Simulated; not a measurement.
# SiH2SeBrOF: geometry optimisation

The task: find the minimum of SiH2SeBrOF nearest to the start.

Method: RKS r2SCAN-D4/def2-SVP; program: unnamed code.

**1. Where the work starts**

SMILES `O[Si](F)([SeH])Br`, 7 atoms, charge 0, spin multiplicity 1.

Atoms are counted from 1 here; the program's logs count them from 0.

Bond lengths: O1–Si2 1.657 Å, O1–H6 0.975 Å, Si2–F3 1.630 Å, Si2–Se4 2.261 Å, Si2–Br5 2.237 Å, Se4–H7 1.486 Å. Angles: Si2–O1–H6 114.7°, O1–Si2–F3 111.5°, O1–Si2–Se4 110.2°, O1–Si2–Br5 108.6°, F3–Si2–Se4 105.1°, F3–Si2–Br5 106.3°, Se4–Si2–Br5 115.0°, Si2–Se4–H7 90.8°.

Coordinates:

```mol
BrFH2OSeSi
  3D, bonds by distance, orders not assigned

  7  6  0  0  0  0  0  0  0  0999 V2000
   -1.0112   -1.0272   -0.2546 O   0  0
    0.4076   -0.2032   -0.0239 Si  0  0
    1.6369   -1.2160    0.3230 F   0  0
    0.2380    1.1569    1.7747 Se  0  0
    0.9584    0.8204   -1.9348 Br  0  0
   -1.1540   -1.3457   -1.1652 H   0  0
   -1.0143    1.7468    1.2351 H   0  0
  1  2  8  0
  1  6  8  0
  2  3  8  0
  2  4  8  0
  2  5  8  0
  4  7  8  0
M  END
```

**2. Relaxation**

File input.yaml:

```yaml
crystal:
  periodic: [false, false, false]
  atoms:
    - { symbol: O, position_ang: [-1.011248, -1.027202, -0.254559] }
    - { symbol: Si, position_ang: [0.40761, -0.203237, -0.023875] }
    - { symbol: F, position_ang: [1.636886, -1.216023, 0.322962] }
    - { symbol: Se, position_ang: [0.23796, 1.156945, 1.774651] }
    - { symbol: Br, position_ang: [0.958369, 0.820381, -1.934785] }
    - { symbol: H, position_ang: [-1.154014, -1.345748, -1.165238] }
    - { symbol: H, position_ang: [-1.014262, 1.746783, 1.235144] }
basis:
  gaussian: { orbitals: def2-SVP }
hamiltonian:
  xc: r2scan
  dispersion: d4
output:
  forces: true
relax:
  f_tol: 0.003
  max_steps: 120
```

Started as:

```sh
$ dft run input.yaml --threads 1 --pin off --max-ram 2560MiB --backend cpu --events-out ev --progress --plain --runs-dir out
```

What it wrote:

```text
Warning: RAYON_NUM_THREADS=1 ignored (pool sized by the plan → 1); use --threads N
The last accepted step is kept in <dir> (removed where the run ends without a failure and the disk answers)
Engine: dft, aarch64-unknown-linux-gnu
Functional definition: r2SCAN
  parameter k0 = 0.174
  parameter k1 = 0.065
  parameter a1 = 4.9479
  exchange = r2scan_x(k0 = k0, k1 = k1, a1 = a1)
  correlation = r2scan_c
1294 factors; their error is unknown
mean field evaluation 1: about -148044.1842 eV, gradient 5.6e1 eV
mean field evaluation 2: about -148024.8876 eV, gradient 1.1e2 eV
mean field evaluation 4: about -148049.3852 eV, gradient 7.7e0 eV
mean field evaluation 8: about -148049.2911 eV, gradient 1.5e-1 eV
mean field evaluation 16: about -148049.2911 eV, gradient 4.3e-5 eV
mean field -148049.29113735 eV, -5440.7110978840 hartree, gradient 4.3e-5 eV, S^2 0.000000; 0 other end points of the search recorded, 0 dependent functions left out
the calculation of the forces begins
reference -148049.29114551 eV, -5440.7110981837 hartree; 51, 51 occupied and 69, 69 virtual orbitals, 1294 factors
relax step   1: F+E_penalty+E_count = -148049.34425130 eV  Δ(F+E_penalty+E_count) = +0.000e0 eV  max|allowed force component| = 3.816e-1 eV/Å  Δτ_max = 0.0000 Å  (27 SCF iters, accepted)
these checks for a lower state are left out or cut short: starts, cluster_reference, orbital_swaps, neighbouring_geometries, increment
1294 factors; their error is unknown
mean field -148049.30286183 eV, -5440.7115287507 hartree, gradient 5.2e-6 eV, S^2 0.000000; 0 other end points of the search recorded, 0 dependent functions left out
the calculation of the forces begins
reference -148049.30286996 eV, -5440.7115290493 hartree; 51, 51 occupied and 69, 69 virtual orbitals, 1294 factors
relax step   2: F+E_penalty+E_count = -148049.35604744 eV  Δ(F+E_penalty+E_count) = -1.180e-2 eV  max|allowed force component| = 2.966e-1 eV/Å  Δτ_max = 0.0198 Å  (31 SCF iters, accepted)
these checks for a lower state are left out or cut short: starts, cluster_reference, orbital_swaps, neighbouring_geometries, increment
1294 factors; their error is unknown
mean field -148049.30454006 eV, -5440.7115904243 hartree, gradient 5.1e-6 eV, S^2 0.000000; 0 other end points of the search recorded, 0 dependent functions left out
the calculation of the forces begins
reference -148049.30454819 eV, -5440.7115907230 hartree; 51, 51 occupied and 69, 69 virtual orbitals, 1294 factors
relax step   3: F+E_penalty+E_count = -148049.35775884 eV  Δ(F+E_penalty+E_count) = -1.711e-3 eV  max|allowed force component| = 1.161e-1 eV/Å  Δτ_max = 0.0193 Å  (30 SCF iters, accepted)
these checks for a lower state are left out or cut short: starts, cluster_reference, orbital_swaps, neighbouring_geometries, increment
1294 factors; their error is unknown
mean field evaluation 32: about -148049.4927 eV, gradient 8.4e-3 eV
mean field -148049.30468954 eV, -5440.7115959177 hartree, gradient 5.2e-6 eV, S^2 0.000000; 0 other end points of the search recorded, 0 dependent functions left out
the calculation of the forces begins
reference -148049.30469768 eV, -5440.7115962168 hartree; 51, 51 occupied and 69, 69 virtual orbitals, 1294 factors
relax step   4: F+E_penalty+E_count = -148049.35787301 eV  Δ(F+E_penalty+E_count) = -1.142e-4 eV  max|allowed force component| = 1.261e-1 eV/Å  Δτ_max = 0.0389 Å  (30 SCF iters, accepted)
these checks for a lower state are left out or cut short: starts, cluster_reference, orbital_swaps, neighbouring_geometries, increment
1294 factors; their error is unknown
mean field -148049.30626495 eV, -5440.7116538129 hartree, gradient 5.1e-6 eV, S^2 0.000000; 0 other end points of the search recorded, 0 dependent functions left out
the calculation of the forces begins
reference -148049.30627308 eV, -5440.7116541117 hartree; 51, 51 occupied and 69, 69 virtual orbitals, 1294 factors
relax step   5: F+E_penalty+E_count = -148049.35946479 eV  Δ(F+E_penalty+E_count) = -1.592e-3 eV  max|allowed force component| = 3.364e-2 eV/Å  Δτ_max = 0.0205 Å  (30 SCF iters, accepted)
these checks for a lower state are left out or cut short: starts, cluster_reference, orbital_swaps, neighbouring_geometries, increment
1294 factors; their error is unknown
mean field -148049.30660485 eV, -5440.7116663039 hartree, gradient 5.1e-6 eV, S^2 0.000000; 0 other end points of the search recorded, 0 dependent functions left out
the calculation of the forces begins
reference -148049.30661299 eV, -5440.7116666030 hartree; 51, 51 occupied and 69, 69 virtual orbitals, 1294 factors
relax step   6: F+E_penalty+E_count = -148049.35981445 eV  Δ(F+E_penalty+E_count) = -3.497e-4 eV  max|allowed force component| = 2.587e-2 eV/Å  Δτ_max = 0.0161 Å  (30 SCF iters, accepted)
these checks for a lower state are left out or cut short: starts, cluster_reference, orbital_swaps, neighbouring_geometries, increment
1294 factors; their error is unknown
mean field -148049.30667123 eV, -5440.7116687433 hartree, gradient 5.0e-6 eV, S^2 0.000000; 0 other end points of the search recorded, 0 dependent functions left out
the calculation of the forces begins
reference -148049.30667937 eV, -5440.7116690425 hartree; 51, 51 occupied and 69, 69 virtual orbitals, 1294 factors
relax step   7: F+E_penalty+E_count = -148049.35987790 eV  Δ(F+E_penalty+E_count) = -6.345e-5 eV  max|allowed force component| = 1.229e-2 eV/Å  Δτ_max = 0.0055 Å  (31 SCF iters, accepted)
these checks for a lower state are left out or cut short: starts, cluster_reference, orbital_swaps, neighbouring_geometries, increment
1294 factors; their error is unknown
mean field -148049.30667801 eV, -5440.7116689924 hartree, gradient 5.4e-5 eV, S^2 0.000000; 0 other end points of the search recorded, 0 dependent functions left out
the calculation of the forces begins
reference -148049.30668615 eV, -5440.7116692917 hartree; 51, 51 occupied and 69, 69 virtual orbitals, 1294 factors
relax step   8: F+E_penalty+E_count = -148049.35988642 eV  Δ(F+E_penalty+E_count) = -8.522e-6 eV  max|allowed force component| = 3.123e-3 eV/Å  Δτ_max = 0.0011 Å  (20 SCF iters, accepted)
these checks for a lower state are left out or cut short: starts, cluster_reference, orbital_swaps, neighbouring_geometries, increment
1294 factors; their error is unknown
mean field evaluation 64: about -148049.3067 eV, gradient 6.1e-2 eV
mean field -148049.30667913 eV, -5440.7116690337 hartree, gradient 4.7e-5 eV, S^2 0.000000; 0 other end points of the search recorded, 0 dependent functions left out
the calculation of the forces begins
reference -148049.30668727 eV, -5440.7116693330 hartree; 51, 51 occupied and 69, 69 virtual orbitals, 1294 factors
relax step   9: F+E_penalty+E_count = -148049.35988828 eV  Δ(F+E_penalty+E_count) = -1.853e-6 eV  max|allowed force component| = 1.421e-3 eV/Å  Δτ_max = 0.0012 Å  (20 SCF iters, accepted)
1294 factors; their error is unknown
mean field -148049.30667913 eV, -5440.7116690337 hartree, gradient 4.7e-5 eV, S^2 0.000000; 1 other end points of the search recorded, 0 dependent functions left out
the calculation of the forces begins
reference -148049.30668727 eV, -5440.7116693330 hartree; 51, 51 occupied and 69, 69 virtual orbitals, 1294 factors
Total energy: -148049.35989642 eV, -5440.7136247330 hartree
Atom 0 at    -0.998170    -1.006354    -0.259887 Å, force     0.000051     0.000272    -0.000183 eV/Å
Atom 1 at     0.410708    -0.197758    -0.027488 Å, force     0.000718     0.001421     0.000380 eV/Å
Atom 2 at     1.625955    -1.203963     0.319232 Å, force     0.000092    -0.000634     0.000013 eV/Å
Atom 3 at     0.238385     1.156938     1.755999 Å, force    -0.000351    -0.000296    -0.000187 eV/Å
Atom 4 at     0.972766     0.809122    -1.928195 Å, force    -0.000470    -0.000572    -0.000052 eV/Å
Atom 5 at    -1.167215    -1.345965    -1.148800 Å, force    -0.000001     0.000029    -0.000027 eV/Å
Atom 6 at    -1.021128     1.719879     1.243438 Å, force    -0.000039    -0.000219     0.000056 eV/Å
Dipole moment:    -0.358890     0.028850    -0.208445 e Å
```

Wall time 1.8 min (1 thread of Arm Neoverse V2, shared host); peak memory 0.2 GiB.

Energy and force along the way:

```
step  energy from step 1 (eV)  largest force component (eV/Å)
   1                   0.0000                          0.3816
   2                  -0.0118                          0.2966
   3                  -0.0135                          0.1161
   4                  -0.0136                          0.1260
   5                  -0.0152                          0.0336
   6                  -0.0156                          0.0259
   7                  -0.0156                          0.0123
   8                  -0.0156                          0.0031
   9                  -0.0156                          0.0014
```

Bonds that changed most:

```
   bond  before (Å)  after (Å)  change (Å)
 O1–Si2       1.657      1.641      -0.016
Si2–Se4       2.261      2.246      -0.015
 Si2–F3       1.630      1.615      -0.015
 Se4–H7       1.486      1.472      -0.014
Si2–Br5       2.237      2.223      -0.014
  O1–H6       0.975      0.966      -0.009
```

**3. Results**

| quantity | value |
| --- | --- |
| energy gained | 0.0156 eV |
| root mean square move | 0.021 Å |
| dipole moment | 2.00 D |

**Reading.** Bond lengths: O1–Si2 1.641 Å, O1–H6 0.966 Å, Si2–F3 1.615 Å, Si2–Se4 2.246 Å, Si2–Br5 2.223 Å, Se4–H7 1.472 Å. Angles: Si2–O1–H6 117.0°, O1–Si2–F3 111.7°, O1–Si2–Se4 110.1°, O1–Si2–Br5 108.6°, F3–Si2–Se4 105.2°, F3–Si2–Br5 106.0°, Se4–Si2–Br5 115.2°, Si2–Se4–H7 91.1°. No frequencies were computed here.
